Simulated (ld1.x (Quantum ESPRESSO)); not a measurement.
# A TM potential for germanium, from input to tests, part 2 of 2

Aim: build the potential from the settings below, then test how well it stands in for the atom: other configurations, scattering, ghost states and the plane-wave cutoff that it needs.

ld1.x (Quantum ESPRESSO) 7.5; LDA (PZ), scalar-relativistic. Step numbers count through all parts.

## Step 3: Testing the new file in other configurations

File Ge.test.in:

```
 &input
   title='Ge', zed=32., rel=1, dft='PZ', iswitch=2,
   config='[Ar] 3d10 4s1.75 4p2.25'
 /
 &test
   file_pseudo='Ge.UPF', nconf=10,
   configts(1)='3d10 4s1.75 4p2.25',
   configts(2)='3d10 4s2 4p2',
   configts(3)='3d10 4s2 4p1',
   configts(4)='3d10 4s2 4p0',
   configts(5)='3d9 4s2 4p2',
   configts(6)='3d10 4s2 4p2.3',
   configts(7)='3d10 4s0 4p0',
   configts(8)='3d10 4s1 4p2',
   configts(9)='3d10 4s1.75 4p2.25', lsdts(9)=1,
   configts(10)='3d10 4s2 4p2', lsdts(10)=1
 /
```

The run is started by

```sh
$ ld1.x < Ge.test.in > Ge.test.out
```

Ge.test.out, the pseudopotential blocks:

```text
     ---------------------- Testing the pseudopotential ----------------------

     Ge
     scalar relativistic calculation

     atomic number is 32.00   valence charge is 14.00
     dft =PZ   lsd =0 sic =0 latt =0  beta=0.20 tr2=1.0E-14
     mesh =1207 r(mesh) = 100.41023 xmin = -7.00 dx = 0.01250

     n l     nl             e AE (Ry)        e PS (Ry)    De AE-PS (Ry)
     3 2     3D   1(10.00)       -2.20477       -2.20478        0.00001
     1 0     4S   1( 1.75)       -0.89681       -0.89680       -0.00001
     2 1     4P   1( 2.25)       -0.31084       -0.31084       -0.00000

     eps = 4.0E-16  iter =  6

     Etot =   -4191.646680 Ry,   -2095.823340 Ha,  -57030.258405 eV
     Etotps =  -180.252457 Ry,     -90.126229 Ha,   -2452.459616 eV

     Ekin =     226.355803 Ry,     113.177901 Ha,    3079.727587 eV
     Encl =    -445.975127 Ry,    -222.987563 Ha,   -6067.800713 eV
     Ehrt =     162.848373 Ry,      81.424186 Ha,    2215.664985 eV
     Ecxc =     -21.914769 Ry,     -10.957384 Ha,    -298.165622 eV
     Epseu=    -101.566737 Ry,     -50.783368 Ha,   -1381.885853 eV

     ---------------------- End of pseudopotential test ----------------------

     ---------------------- Testing the pseudopotential ----------------------

     Ge
     scalar relativistic calculation

     atomic number is 32.00   valence charge is 14.00
     dft =PZ   lsd =0 sic =0 latt =0  beta=0.20 tr2=1.0E-14
     mesh =1207 r(mesh) = 100.41023 xmin = -7.00 dx = 0.01250

     n l     nl             e AE (Ry)        e PS (Ry)    De AE-PS (Ry)
     3 2     3D   1(10.00)       -2.17214       -2.17037       -0.00177
     1 0     4S   1( 2.00)       -0.87825       -0.87826        0.00001
     2 1     4P   1( 2.00)       -0.29784       -0.29788        0.00003

     eps = 8.9E-15  iter = 11

     Etot =   -4191.792465 Ry,   -2095.896232 Ha,  -57032.241908 eV
     Etotps =  -180.398252 Ry,     -90.199126 Ha,   -2454.443263 eV
     dEtot_ae =      -0.145785 Ry
     dEtot_ps =      -0.145795 Ry,   Delta E=       0.000011 Ry

     Ekin =     226.100668 Ry,     113.050334 Ha,    3076.256304 eV
     Encl =    -446.482820 Ry,    -223.241410 Ha,   -6074.708227 eV
     Ehrt =     163.264393 Ry,      81.632196 Ha,    2221.325225 eV
     Ecxc =     -21.945441 Ry,     -10.972720 Ha,    -298.582934 eV
     Epseu=    -101.335053 Ry,     -50.667526 Ha,   -1378.733631 eV

     ---------------------- End of pseudopotential test ----------------------

     ---------------------- Testing the pseudopotential ----------------------

     Ge
     scalar relativistic calculation

     atomic number is 32.00   valence charge is 14.00
     dft =PZ   lsd =0 sic =0 latt =0  beta=0.20 tr2=1.0E-14
     mesh =1207 r(mesh) = 100.41023 xmin = -7.00 dx = 0.01250

     n l     nl             e AE (Ry)        e PS (Ry)    De AE-PS (Ry)
     3 2     3D   1(10.00)       -2.83786       -2.83347       -0.00439
     1 0     4S   1( 2.00)       -1.48072       -1.48059       -0.00013
     2 1     4P   1( 1.00)       -0.84337       -0.84348        0.00011

     eps = 5.5E-15  iter = 20

     Etot =   -4191.231204 Ry,   -2095.615602 Ha,  -57024.605573 eV
     Etotps =  -179.836880 Ry,     -89.918440 Ha,   -2446.805397 eV
     dEtot_ae =       0.415475 Ry
     dEtot_ps =       0.415577 Ry,   Delta E=      -0.000102 Ry

     Ekin =     225.916605 Ry,     112.958302 Ha,    3073.751994 eV
     Encl =    -437.217848 Ry,    -218.608924 Ha,   -5948.651861 eV
     Ehrt =     154.484255 Ry,      77.242127 Ha,    2101.865359 eV
     Ecxc =     -21.498212 Ry,     -10.749106 Ha,    -292.498081 eV
     Epseu=    -101.521679 Ry,     -50.760839 Ha,   -1381.272809 eV

     ---------------------- End of pseudopotential test ----------------------

     ---------------------- Testing the pseudopotential ----------------------

     Ge
     scalar relativistic calculation

     atomic number is 32.00   valence charge is 14.00
     dft =PZ   lsd =0 sic =0 latt =0  beta=0.20 tr2=1.0E-14
     mesh =1207 r(mesh) = 100.41023 xmin = -7.00 dx = 0.01250

     n l     nl             e AE (Ry)        e PS (Ry)    De AE-PS (Ry)
     3 2     3D   1(10.00)       -3.64131       -3.63518       -0.00613  !
     1 0     4S   1( 2.00)       -2.17815       -2.17867        0.00052
     2 1     4P   1( 0.00)       -1.47900       -1.48058        0.00158

     eps = 3.0E-15  iter =  9

     Etot =   -4190.076128 Ry,   -2095.038064 Ha,  -57008.889960 eV
     Etotps =  -178.681014 Ry,     -89.340507 Ha,   -2431.079047 eV
     dEtot_ae =       1.570552 Ry
     dEtot_ps =       1.571443 Ry,   Delta E=      -0.000891 Ry

     Ekin =     225.764126 Ry,     112.882063 Ha,    3071.677420 eV
     Encl =    -425.998661 Ry,    -212.999331 Ha,   -5796.007055 eV
     Ehrt =     144.599615 Ry,      72.299807 Ha,    1967.377986 eV
     Ecxc =     -20.973899 Ry,     -10.486950 Ha,    -285.364437 eV
     Epseu=    -102.072195 Ry,     -51.036097 Ha,   -1388.762960 eV

     ---------------------- End of pseudopotential test ----------------------

     ---------------------- Testing the pseudopotential ----------------------

     Ge
     scalar relativistic calculation

     atomic number is 32.00   valence charge is 14.00
     dft =PZ   lsd =0 sic =0 latt =0  beta=0.20 tr2=1.0E-14
     mesh =1207 r(mesh) = 100.41023 xmin = -7.00 dx = 0.01250

     n l     nl             e AE (Ry)        e PS (Ry)    De AE-PS (Ry)
     3 2     3D   1( 9.00)       -3.60029       -3.65255        0.05226  !
     1 0     4S   1( 2.00)       -1.68839       -1.68162       -0.00677  !
     2 1     4P   1( 2.00)       -0.98292       -0.97945       -0.00347

     eps = 9.0E-15  iter = 16

     Etot =   -4188.929969 Ry,   -2094.464985 Ha,  -56993.295678 eV
     Etotps =  -177.507491 Ry,     -88.753745 Ha,   -2415.112447 eV
     dEtot_ae =       2.716710 Ry
     dEtot_ps =       2.744966 Ry,   Delta E=      -0.028256 Ry

     Ekin =     215.707794 Ry,     107.853897 Ha,    2934.854049 eV
     Encl =    -422.140953 Ry,    -211.070476 Ha,   -5743.520260 eV
     Ehrt =     145.757699 Ry,      72.878849 Ha,    1983.134517 eV
     Ecxc =     -20.443012 Ry,     -10.221506 Ha,    -278.141343 eV
     Epseu=     -96.389019 Ry,     -48.194509 Ha,   -1311.439410 eV

     ---------------------- End of pseudopotential test ----------------------

     ---------------------- Testing the pseudopotential ----------------------

     Ge
     scalar relativistic calculation

     atomic number is 32.00   valence charge is 14.00
     dft =PZ   lsd =0 sic =0 latt =0  beta=0.20 tr2=1.0E-14
     mesh =1207 r(mesh) = 100.41023 xmin = -7.00 dx = 0.01250

     n l     nl             e AE (Ry)        e PS (Ry)    De AE-PS (Ry)
     3 2     3D   1(10.00)       -2.00804       -2.00680       -0.00124
     1 0     4S   1( 2.00)       -0.72450       -0.72455        0.00005
     2 1     4P   1( 2.30)       -0.15929       -0.15935        0.00005

     eps = 2.6E-16  iter = 11

     Etot =   -4191.860664 Ry,   -2095.930332 Ha,  -57033.169808 eV
     Etotps =  -180.466477 Ry,     -90.233238 Ha,   -2455.371501 eV
     dEtot_ae =      -0.213984 Ry
     dEtot_ps =      -0.214020 Ry,   Delta E=       0.000035 Ry

     Ekin =     226.145718 Ry,     113.072859 Ha,    3076.869235 eV
     Encl =    -448.767581 Ry,    -224.383791 Ha,   -6105.793996 eV
     Ehrt =     165.537903 Ry,      82.768952 Ha,    2252.257910 eV
     Ecxc =     -22.054608 Ry,     -11.027304 Ha,    -300.068226 eV
     Epseu=    -101.327908 Ry,     -50.663954 Ha,   -1378.636424 eV

     ---------------------- End of pseudopotential test ----------------------

     ---------------------- Testing the pseudopotential ----------------------

     Ge
     scalar relativistic calculation

     atomic number is 32.00   valence charge is 14.00
     dft =PZ   lsd =0 sic =0 latt =0  beta=0.20 tr2=1.0E-14
     mesh =1207 r(mesh) = 100.41023 xmin = -7.00 dx = 0.01250

     n l     nl             e AE (Ry)        e PS (Ry)    De AE-PS (Ry)
     3 2     3D   1(10.00)       -5.76090       -5.73722       -0.02369  !
     1 0     4S   1( 0.00)       -3.84657       -3.83162       -0.01495  !
     2 1     4P   1( 0.00)       -3.00085       -3.00525        0.00440

     eps = 4.2E-16  iter =  7

     Etot =   -4184.058612 Ry,   -2092.029306 Ha,  -56927.017481 eV
     Etotps =  -172.670781 Ry,     -86.335390 Ha,   -2349.305654 eV
     dEtot_ae =       7.588068 Ry
     dEtot_ps =       7.581676 Ry,   Delta E=       0.006392 Ry

     Ekin =     227.939815 Ry,     113.969908 Ha,    3101.279176 eV
     Encl =    -396.326058 Ry,    -198.163029 Ha,   -5392.290723 eV
     Ehrt =     121.533264 Ry,      60.766632 Ha,    1653.544298 eV
     Ecxc =     -19.684066 Ry,      -9.842033 Ha,    -267.815363 eV
     Epseu=    -106.133736 Ry,     -53.066868 Ha,   -1444.023042 eV

     ---------------------- End of pseudopotential test ----------------------

     ---------------------- Testing the pseudopotential ----------------------

     Ge
     scalar relativistic calculation

     atomic number is 32.00   valence charge is 14.00
     dft =PZ   lsd =0 sic =0 latt =0  beta=0.20 tr2=1.0E-14
     mesh =1207 r(mesh) = 100.41023 xmin = -7.00 dx = 0.01250

     n l     nl             e AE (Ry)        e PS (Ry)    De AE-PS (Ry)
     3 2     3D   1(10.00)       -2.96385       -2.96372       -0.00013
     1 0     4S   1( 1.00)       -1.55296       -1.55165       -0.00131
     2 1     4P   1( 2.00)       -0.90019       -0.89964       -0.00055

     eps = 6.5E-15  iter = 12

     Etot =   -4190.586127 Ry,   -2095.293064 Ha,  -57015.828851 eV
     Etotps =  -179.192224 Ry,     -89.596112 Ha,   -2438.034406 eV
     dEtot_ae =       1.060553 Ry
     dEtot_ps =       1.060233 Ry,   Delta E=       0.000319 Ry

     Ekin =     226.956377 Ry,     113.478189 Ha,    3087.898822 eV
     Encl =    -435.293415 Ry,    -217.646708 Ha,   -5922.468627 eV
     Ehrt =     152.953249 Ry,      76.476624 Ha,    2081.034964 eV
     Ecxc =     -21.378018 Ry,     -10.689009 Ha,    -290.862757 eV
     Epseu=    -102.430416 Ry,     -51.215208 Ha,   -1393.636809 eV

     ---------------------- End of pseudopotential test ----------------------

     ---------------------- Testing the pseudopotential ----------------------

     Ge
     scalar relativistic calculation

     atomic number is 32.00   valence charge is 14.00
     dft =PZ   lsd =1 sic =0 latt =0  beta=0.20 tr2=1.0E-14
     mesh =1207 r(mesh) = 100.41023 xmin = -7.00 dx = 0.01250

     n l     nl             e AE (Ry)        e PS (Ry)    De AE-PS (Ry)
     3 2     3D   1( 5.00)       -2.19338       -2.19266       -0.00072
     1 0     4S   1( 1.00)       -0.93315       -0.93398        0.00083
     2 1     4P   1( 2.25)       -0.34592       -0.34633        0.00041
     3 2     3D   2( 5.00)       -2.17610       -2.17583       -0.00027
     1 0     4S   2( 0.75)       -0.81639       -0.81402       -0.00236
     2 1     4P   2( 0.00)       -0.23546       -0.23420       -0.00126

     eps = 3.7E-15  iter = 16

     Etot =   -4191.713332 Ry,   -2095.856666 Ha,  -57031.165254 eV
     Etotps =  -180.320289 Ry,     -90.160144 Ha,   -2453.382515 eV
     dEtot_ae =      -0.066652 Ry
     dEtot_ps =      -0.067832 Ry,   Delta E=       0.001180 Ry

     Ekin =     226.411157 Ry,     113.205578 Ha,    3080.480718 eV
     Encl =    -446.264983 Ry,    -223.132492 Ha,   -6071.744411 eV
     Ehrt =     163.103273 Ry,      81.551636 Ha,    2219.133080 eV
     Ecxc =     -22.004397 Ry,     -11.002199 Ha,    -299.385078 eV
     Epseu=    -101.565338 Ry,     -50.782669 Ha,   -1381.866824 eV

     ---------------------- End of pseudopotential test ----------------------

     ---------------------- Testing the pseudopotential ----------------------

     Ge
     scalar relativistic calculation

     atomic number is 32.00   valence charge is 14.00
     dft =PZ   lsd =1 sic =0 latt =0  beta=0.20 tr2=1.0E-14
     mesh =1207 r(mesh) = 100.41023 xmin = -7.00 dx = 0.01250

     n l     nl             e AE (Ry)        e PS (Ry)    De AE-PS (Ry)
     3 2     3D   1( 5.00)       -2.16486       -2.16262       -0.00224
     1 0     4S   1( 1.00)       -0.90758       -0.90827        0.00069
     2 1     4P   1( 2.00)       -0.32717       -0.32753        0.00036
     3 2     3D   2( 5.00)       -2.15291       -2.15148       -0.00144
     1 0     4S   2( 1.00)       -0.82053       -0.81904       -0.00150
     2 1     4P   2( 0.00)       -0.24174       -0.24094       -0.00080

     eps = 5.1E-15  iter = 10

     Etot =   -4191.833859 Ry,   -2095.916930 Ha,  -57032.805115 eV
     Etotps =  -180.440249 Ry,     -90.220125 Ha,   -2455.014658 eV
     dEtot_ae =      -0.187180 Ry
     dEtot_ps =      -0.187792 Ry,   Delta E=       0.000612 Ry

     Ekin =     226.135665 Ry,     113.067833 Ha,    3076.732463 eV
     Encl =    -446.669347 Ry,    -223.334673 Ha,   -6077.246061 eV
     Ehrt =     163.432475 Ry,      81.716238 Ha,    2223.612102 eV
     Ecxc =     -22.001472 Ry,     -11.000736 Ha,    -299.345282 eV
     Epseu=    -101.337570 Ry,     -50.668785 Ha,   -1378.767880 eV

     ---------------------- End of pseudopotential test ----------------------
```

The tests as a table, with energies relative to 3d10 4s1.75 4p2.25. Spin-polarised rows fill open shells by Hund's rule and count from the unpolarised reference.

| valence configuration | charge | ΔE all-electron (eV) | error AE − PS (meV) |
| --- | --- | --- | --- |
| 3d10 4s2 4p2 | 0 | -1.984 | +0.1 |
| 3d10 4s2 4p1 | +1 | 5.653 | -1.4 |
| 3d10 4s2 4p0 | +2 | 21.368 | -12 |
| 3d9 4s2 4p2 | +1 | 36.963 | -384 |
| 3d10 4s2 4p2.3 | -0.3 | -2.911 | +0.5 |
| 3d10 4s0 4p0 | +4 | 103.241 | +87 |
| 3d10 4s1 4p2 | +1 | 14.430 | +4.3 |
| 3d10 4s1.75 4p2.25 (spin-polarised) | 0 | -0.907 | +16 |
| 3d10 4s2 4p2 (spin-polarised) | 0 | -2.547 | +8.3 |

## Step 4: Logarithmic derivatives

Taken from the files of the generation run. The phase is arctan(r·u′/u) with u = r·R, unwrapped, with energies in Ry. A pole is an energy at which the radial function vanishes at the test radius. The pseudo phase is shifted by a multiple of π to meet the all-electron one at the reference energy. Levels narrower than the energy grid can be missing from the poles. The last column is the largest difference on the grid between −1 and +1 Ry.

| channel | radius (bohr) | reference (Ry) | poles AE | poles PS | window around the reference with phases within 0.05 rad (Ry) | largest difference near zero (rad) |
| --- | --- | --- | --- | --- | --- | --- |
| s | 1.95 | -0.90 | 2.40 | -2.72, 2.59 | above -2.3 | 0.010 |
| p | 1.95 | -0.31 | 3.98 | 2.62 | below 1.6 | 0.029 |
| d | 1.95 | -2.20 | -2.08 | -2.08 | below 1.6 | 0.014 |

Phases (rad) along the scan:

| E (Ry) | p AE | p PS | s AE | s PS |
| --- | --- | --- | --- | --- |
| -4.00 | 1.275 | 1.270 | 1.218 | 4.343 |
| -3.52 | 1.250 | 1.244 | 1.173 | 4.286 |
| -3.04 | 1.217 | 1.211 | 1.109 | 4.169 |
| -2.56 | 1.174 | 1.168 | 1.012 | 1.134 |
| -2.08 | 1.114 | 1.108 | 0.846 | 0.882 |
| -1.60 | 1.025 | 1.020 | 0.527 | 0.544 |
| -1.12 | 0.883 | 0.878 | -0.069 | -0.067 |
| -0.64 | 0.628 | 0.627 | -0.719 | -0.717 |
| -0.16 | 0.158 | 0.157 | -1.091 | -1.085 |
| 0.32 | -0.476 | -0.489 | -1.282 | -1.273 |
| 0.80 | -0.931 | -0.960 | -1.393 | -1.383 |
| 1.28 | -1.177 | -1.218 | -1.466 | -1.455 |
| 1.76 | -1.317 | -1.373 | -1.519 | -1.507 |
| 2.24 | -1.405 | -1.485 | -1.559 | -1.546 |
| 2.72 | -1.467 | -1.594 | -1.593 | -1.579 |
| 3.20 | -1.514 | -1.770 | -1.623 | -1.607 |
| 3.68 | -1.551 | -2.714 | -1.650 | -1.633 |
| 4.16 | -1.582 | -4.311 | -1.677 | -1.657 |
| 4.64 | -1.610 | -4.526 | -1.705 | -1.682 |

## Step 5: Plane-wave convergence, by spherical Bessel functions

A separate test, outside the generator: the pseudo-atom's Hamiltonian at the reference potential is diagonalised in spherical Bessel functions j_l(qr) that vanish at 20 bohr, with q² up to the cutoff.

All-electron valence levels (Ry): 4s -0.8968, 4p -0.3108, 3d -2.2048. The lowest levels of each channel (Ry) by cutoff; the last column sums, over occupied levels, occupation times the distance from the level at 400 Ry. A positive value at high cutoff is not a bound level.

| cutoff (Ry) | s #1 | s #2 | p #1 | d #1 | f #1 | Σ f·Δε (mRy) |
| --- | --- | --- | --- | --- | --- | --- |
| 8 | -0.8232 | -0.0275 | -0.3071 | 0.0534 | 0.1101 | 22718.7 |
| 18 | -0.9355 | -0.0352 | -0.3104 | 0.0501 | 0.1101 | 22617.4 |
| 35 | -2.0128 | -0.8630 | -0.3108 | 0.0339 | 0.1101 | 22446.2 |
| 55 | -2.7199 | -0.8931 | -0.3108 | -0.2405 | 0.1101 | 19649.4 |
| 90 | -2.7363 | -0.8958 | -0.3108 | -1.4875 | 0.1101 | 7174.2 |
| 140 | -2.7395 | -0.8964 | -0.3108 | -2.1667 | 0.1101 | 381.4 |
| 200 | -2.7402 | -0.8966 | -0.3108 | -2.2041 | 0.1101 | 7.0 |
| 230 | -2.7406 | -0.8967 | -0.3108 | -2.2041 | 0.1101 | 6.3 |
| 400 | -2.7409 | -0.8968 | -0.3108 | -2.2048 | 0.1101 | 0.0 |

The sum stays within 10 mRy from 200 Ry and within 1 mRy only somewhere over 300 Ry. The sum leaves out empty levels, which can need more. Ghost test: ghost state, bound below the all-electron valence or empty levels of the same l: s at -37.3 eV.

## Step 6: What came out

This closing draws on all 2 parts.

```
                                                quantity                      value
               cutoffs for 10 and 1 mRy, occupied levels     200 Ry and over 300 Ry
                                            bound ghosts             s at -37.29 eV
         largest test error (AE − PS), unpolarised tests  -384 meV, for 3d9 4s2 4p2
largest phase difference near zero energy, channels read                  0.029 rad
```

It has a bound ghost (s), a state that the atom doesn't have, and that rules the file out. The worst unpolarised test, 3d9 4s2 4p2, is off by 384 meV on 37.0 eV; by total energies transferability rates as poor. By its cutoff, 200 Ry for the looser tolerance, it is very hard. The tighter tolerance needs over 300 Ry, and converged work needs a cutoff nearer that. The slowest occupied level is 3d: taken alone it needs 200 Ry to come within 1 mRy, against 100 Ry for 4s. Near zero energy the phases of the channels with partial waves agree within 0.029 rad. All of this concerns the isolated atom, not yet a solid.

Timing: the run behind this took 2.1 s on one thread (processor not recorded).
